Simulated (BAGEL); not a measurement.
# One shape, several levels: CH4BNO2 (SMILES NB(O)C=O)

Aim: a comparison of 3 runs (B3LYP/6-31G*, PBE0/6-31G*, RI-MP2/6-31G*) of CH4BNO2. 

The results are computed with BAGEL 1.2.2.

1 further run of the same task is left out (set aside as unsound or not needed). Runs told in other sessions of the task aren't counted.

## Step 1: The structure to begin with

The species is CH4BNO2 (9 atoms), meant as a singlet with charge 0. SMILES: `NB(O)C=O`. The shape is that of a PBE0-D4/def2-TZVP optimisation. This is one conformer, not always the lowest.

Bond lengths: N1–B2 1.394 Å, B2–O3 1.366 Å, B2–C4 1.605 Å, C4–O5 1.211 Å, N1–H6 1.004 Å, N1–H7 1.007 Å, O3–H8 0.959 Å, C4–H9 1.115 Å. Angles: N1–B2–O3 127.1°, N1–B2–C4 116.4°, O3–B2–C4 116.5°, B2–C4–O5 121.9°, B2–N1–H6 126.7°, B2–N1–H7 118.4°, B2–O3–H8 115.3°, B2–C4–H9 119.0°, O5–C4–H9 119.0°, H6–N1–H7 114.8°.

## Step 2: A single-point energy at B3LYP/6-31G(d) (density fitting with qzvpp-jkfit, spherical functions) (run 1)

The input, input.json:

```json
{ "bagel": [

{
  "title": "molecule",
  "basis": "6-31gs.json",
  "df_basis": "qzvpp-jkfit",
  "angstrom": true,
  "geometry": [
    { "atom": "N", "xyz": [    0.857700,    0.125300,   -0.929400 ] },
    { "atom": "B", "xyz": [   -0.002000,   -0.310300,    0.077200 ] },
    { "atom": "O", "xyz": [   -0.163100,   -1.589800,    0.527000 ] },
    { "atom": "C", "xyz": [   -0.900700,    0.815700,    0.784900 ] },
    { "atom": "O", "xyz": [   -0.838600,    1.980800,    0.462200 ] },
    { "atom": "H", "xyz": [    1.485000,   -0.442200,   -1.470700 ] },
    { "atom": "H", "xyz": [    0.870800,    1.106500,   -1.157600 ] },
    { "atom": "H", "xyz": [    0.382300,   -2.248400,    0.091800 ] },
    { "atom": "H", "xyz": [   -1.602800,    0.516100,    1.597600 ] }
  ]
},
{
  "title": "ks",
  "xc_func": "b3lyp"
},
{
  "title": "print",
  "file": "orbitals.molden",
  "orbitals": true
}

]}
```

The basis set 6-31G* is read from a file made from the Basis Set Exchange's data (not shown).

Launch:

```
$ BAGEL_NUM_THREADS=1 BAGEL input.json > input.out
```

Standard output:

```text
* using 1 threads per process

  ===============================================================
  ===============================================================

  *** Geometry ***

  { "atom" : "N", "xyz" : [      1.620818,      0.236783,     -1.756311 ] },
  { "atom" : "B", "xyz" : [     -0.003779,     -0.586382,      0.145887 ] },
  { "atom" : "O", "xyz" : [     -0.308214,     -3.004287,      0.995886 ] },
  { "atom" : "C", "xyz" : [     -1.702076,      1.541450,      1.483246 ] },
  { "atom" : "O", "xyz" : [     -1.584724,      3.743170,      0.873431 ] },
  { "atom" : "H", "xyz" : [      2.806243,     -0.835637,     -2.779220 ] },
  { "atom" : "H", "xyz" : [      1.645574,      2.090982,     -2.187547 ] },
  { "atom" : "H", "xyz" : [      0.722442,     -4.248860,      0.173477 ] },
  { "atom" : "H", "xyz" : [     -3.028853,      0.975288,      3.019026 ] },

  Number of auxiliary basis functions:      453

  Since a DF basis is specified, we compute 2- and 3-index integrals:
    o Being stored without compression. Storage requirement is 0.022 GB

  Number of basis functions:       78
  Number of electrons      :       38

    * METHOD: MOLECULE                             0.16

  *** Kohn-Sham DFT ***

    * Removing 17128 points whose weight is below 1.00e-10
    * Grid points: 117026

  === Nuclear Repulsion ===
   154.9015781389

       - DIIS with orbital gradients will be used.

  === KS iteration (b3lyp / 6-31gs.json) ===
      0       -245.84431525          0.13104614           0.21
      1       -238.41469445          0.15510578           0.21
      2       -238.42389872          0.19592879           0.22
      3       -263.78690778          0.11252642           0.22
      4       -267.89223935          0.06220456           0.21
      5       -270.47474993          0.01937063           0.22
      6       -270.59116863          0.00963915           0.22
      7       -270.61185022          0.00658071           0.21
      8       -270.62687257          0.00256891           0.21
      9       -270.62912582          0.00068080           0.22
     10       -270.62924723          0.00036068           0.22
     11       -270.62929888          0.00007558           0.21
     12       -270.62929956          0.00005911           0.21
     13       -270.62930074          0.00001600           0.21
     14       -270.62930080          0.00001072           0.21
     15       -270.62930084          0.00000253           0.22
     16       -270.62930085          0.00000144           0.21
     17       -270.62930085          0.00000044           0.21
     18       -270.62930085          0.00000025           0.21
     19       -270.62930085          0.00000009           0.22
     20       -270.62930085          0.00000005           0.21
     21       -270.62930085          0.00000002           0.21
     22       -270.62930085          0.00000001           0.21
    * SCF iteration converged.

    * Permanent dipole moment:
           (   -0.870780,     0.996418,     0.704654) a.u.

    * METHOD: KS                                   5.34

    * METHOD: PRINT                                0.01

  ===============================================================
```

Run time: 5.7 s. Hardware: 1 thread of Arm Neoverse V2, shared host; peak memory 0.42 GiB.

## Step 3: A single-point energy at PBE0/6-31G(d) (density fitting with qzvpp-jkfit, spherical functions) (run 2)

Edit input.json of step 2 so:

```diff
@@ -6,3 +6,3 @@
   "df_basis": "qzvpp-jkfit",
-  "angstrom": true,
+  "angstrom": "true",
   "geometry": [
@@ -21,3 +21,3 @@
   "title": "ks",
-  "xc_func": "b3lyp"
+  "xc_func": "pbe0"
 },
@@ -26,3 +26,3 @@
   "file": "orbitals.molden",
-  "orbitals": true
+  "orbitals": "true"
 }
```

The basis set 6-31G* is read from a file made from the Basis Set Exchange's data (not shown).

Launch:

```
$ BAGEL_NUM_THREADS=1 BAGEL input.json > input.out
```

Standard output:

```text
* using 1 threads per process

  ===============================================================
  ===============================================================

  *** Geometry ***

  { "atom" : "N", "xyz" : [      1.620818,      0.236783,     -1.756311 ] },
  { "atom" : "B", "xyz" : [     -0.003779,     -0.586382,      0.145887 ] },
  { "atom" : "O", "xyz" : [     -0.308214,     -3.004287,      0.995886 ] },
  { "atom" : "C", "xyz" : [     -1.702076,      1.541450,      1.483246 ] },
  { "atom" : "O", "xyz" : [     -1.584724,      3.743170,      0.873431 ] },
  { "atom" : "H", "xyz" : [      2.806243,     -0.835637,     -2.779220 ] },
  { "atom" : "H", "xyz" : [      1.645574,      2.090982,     -2.187547 ] },
  { "atom" : "H", "xyz" : [      0.722442,     -4.248860,      0.173477 ] },
  { "atom" : "H", "xyz" : [     -3.028853,      0.975288,      3.019026 ] },

  Number of auxiliary basis functions:      453

  Since a DF basis is specified, we compute 2- and 3-index integrals:
    o Being stored without compression. Storage requirement is 0.022 GB

  Number of basis functions:       78
  Number of electrons      :       38

    * METHOD: MOLECULE                             0.16

  *** Kohn-Sham DFT ***

    * Removing 17128 points whose weight is below 1.00e-10
    * Grid points: 117026

  === Nuclear Repulsion ===
   154.9015781389

       - DIIS with orbital gradients will be used.

  === KS iteration (pbe0 / 6-31gs.json) ===
      0       -245.51941997          0.13078016           0.21
      1       -239.28869471          0.15504327           0.21
      2       -238.40142403          0.19801884           0.20
      3       -263.80281065          0.11036971           0.21
      4       -267.67132439          0.06101976           0.20
      5       -270.17514088          0.01891133           0.21
      6       -270.29532685          0.00803177           0.21
      7       -270.30814783          0.00581278           0.21
      8       -270.32050901          0.00185039           0.21
      9       -270.32166139          0.00053641           0.21
     10       -270.32174010          0.00027015           0.21
     11       -270.32176932          0.00004566           0.21
     12       -270.32176968          0.00003160           0.21
     13       -270.32177003          0.00000804           0.21
     14       -270.32177003          0.00000695           0.21
     15       -270.32177005          0.00000079           0.21
     16       -270.32177005          0.00000064           0.21
     17       -270.32177005          0.00000012           0.20
     18       -270.32177005          0.00000004           0.21
     19       -270.32177005          0.00000001           0.21
    * SCF iteration converged.

    * Permanent dipole moment:
           (   -0.873367,     1.004810,     0.705529) a.u.

    * METHOD: KS                                   4.55

    * METHOD: PRINT                                0.01

  ===============================================================
```

Wall time 5.1 s (1 thread of Arm Neoverse V2, shared host); peak memory 0.42 GiB.

## Step 4: A single-point energy at RI-MP2/6-31G(d) (density fitting with qzvpp-jkfit, spherical functions) (run 3)

The input, job.json:

```json
{ "bagel" : [

{
  "title" : "molecule",
  "basis" : "6-31gs.json",
  "df_basis" : "qzvpp-jkfit",
  "angstrom" : true,
  "geometry" : [
    { "atom" : "N", "xyz" : [       0.857700,       0.125300,      -0.929400 ] },
    { "atom" : "B", "xyz" : [      -0.002000,      -0.310300,       0.077200 ] },
    { "atom" : "O", "xyz" : [      -0.163100,      -1.589800,       0.527000 ] },
    { "atom" : "C", "xyz" : [      -0.900700,       0.815700,       0.784900 ] },
    { "atom" : "O", "xyz" : [      -0.838600,       1.980800,       0.462200 ] },
    { "atom" : "H", "xyz" : [       1.485000,      -0.442200,      -1.470700 ] },
    { "atom" : "H", "xyz" : [       0.870800,       1.106500,      -1.157600 ] },
    { "atom" : "H", "xyz" : [       0.382300,      -2.248400,       0.091800 ] },
    { "atom" : "H", "xyz" : [      -1.602800,       0.516100,       1.597600 ] }
  ]
},

{ "title" : "hf" },

{ "title" : "mp2", "ncore" : 5 }

]}
```

The basis set 6-31G* is read from a file made from the Basis Set Exchange's data (not shown).

Launch:

```
$ BAGEL_NUM_THREADS=1 BAGEL job.json > job.out
```

Standard output:

```text
* using 1 threads per process

  ===============================================================
  ===============================================================

  *** Geometry ***

  { "atom" : "N", "xyz" : [      1.620818,      0.236783,     -1.756311 ] },
  { "atom" : "B", "xyz" : [     -0.003779,     -0.586382,      0.145887 ] },
  { "atom" : "O", "xyz" : [     -0.308214,     -3.004287,      0.995886 ] },
  { "atom" : "C", "xyz" : [     -1.702076,      1.541450,      1.483246 ] },
  { "atom" : "O", "xyz" : [     -1.584724,      3.743170,      0.873431 ] },
  { "atom" : "H", "xyz" : [      2.806243,     -0.835637,     -2.779220 ] },
  { "atom" : "H", "xyz" : [      1.645574,      2.090982,     -2.187547 ] },
  { "atom" : "H", "xyz" : [      0.722442,     -4.248860,      0.173477 ] },
  { "atom" : "H", "xyz" : [     -3.028853,      0.975288,      3.019026 ] },

  Number of auxiliary basis functions:      453

  Since a DF basis is specified, we compute 2- and 3-index integrals:
    o Being stored without compression. Storage requirement is 0.022 GB

  Number of basis functions:       78
  Number of electrons      :       38

    * METHOD: MOLECULE                             0.16

  *** RHF ***

  === Nuclear Repulsion ===
   154.9015781389

      * DIIS with orbital gradients will be used.

  === RHF iteration (6-31gs.json) ===
      0       -268.78932760          0.02772327           0.03
      1       -268.99850219          0.01878802           0.03
      2       -269.12902062          0.00262313           0.03
      3       -269.13190383          0.00122137           0.03
      4       -269.13260701          0.00024792           0.03
      5       -269.13266895          0.00012558           0.03
      6       -269.13268706          0.00006037           0.03
      7       -269.13269179          0.00001600           0.03
      8       -269.13269195          0.00000559           0.03
      9       -269.13269197          0.00000228           0.03
     10       -269.13269197          0.00000112           0.03
     11       -269.13269197          0.00000026           0.03
     12       -269.13269197          0.00000013           0.03
     13       -269.13269197          0.00000006           0.03
     14       -269.13269197          0.00000002           0.03
     15       -269.13269197          0.00000001           0.03
    * SCF iteration converged.

    * Permanent dipole moment:
           (   -0.849416,     1.125864,     0.653323) a.u.

    * METHOD: HF                                   0.61

  *** RHF ***

  === Nuclear Repulsion ===
   154.9015781389

      * DIIS with orbital gradients will be used.

  === RHF iteration (6-31gs.json) ===
      0       -269.13269197          0.00000001           0.03
    * SCF iteration converged.

    * Permanent dipole moment:
           (   -0.849416,     1.125864,     0.653323) a.u.

  === DF-MP2 calculation ===

    * freezing 5 orbitals
    * 3-index integral transformation done
    * assembly done

      MP2 correlation energy:   -0.7054782897      0.03

      MP2 total energy:       -269.8381702613

    * METHOD: MP2                                  0.11

  ===============================================================
```

It took 1 s on 1 thread of Arm Neoverse V2, shared host.

## Step 5: The series

| run | level | frozen core orbitals | energy (Eh) | dipole moment (D) | HOMO energy (eV) | LUMO energy (eV) | wall time |
| --- | --- | --- | --- | --- | --- | --- | --- |
| 1 | B3LYP/6-31G* (density fitting with qzvpp-jkfit, spherical functions) | – | -270.629301 | 3.81 | -6.23 | -1.16 | 5.7 s |
| 2 | PBE0/6-31G* (density fitting with qzvpp-jkfit, spherical functions) | – | -270.321770 | 3.83 | -6.52 | -0.97 | 5.1 s |
| 3 | RI-MP2/6-31G* (density fitting with qzvpp-jkfit, spherical functions) | 5 | -269.838170 | – | – | – | 1 s |

## Step 6: What came out

| quantity | value |
| --- | --- |
| run 3: total energy | -269.83817 Eh |
| run 3: correlation energy (5 core orbitals frozen) | -705.5 mEh |

Totals of different functionals can't be ranked against each other. All runs together took 12 s, the longest 5.7 s.
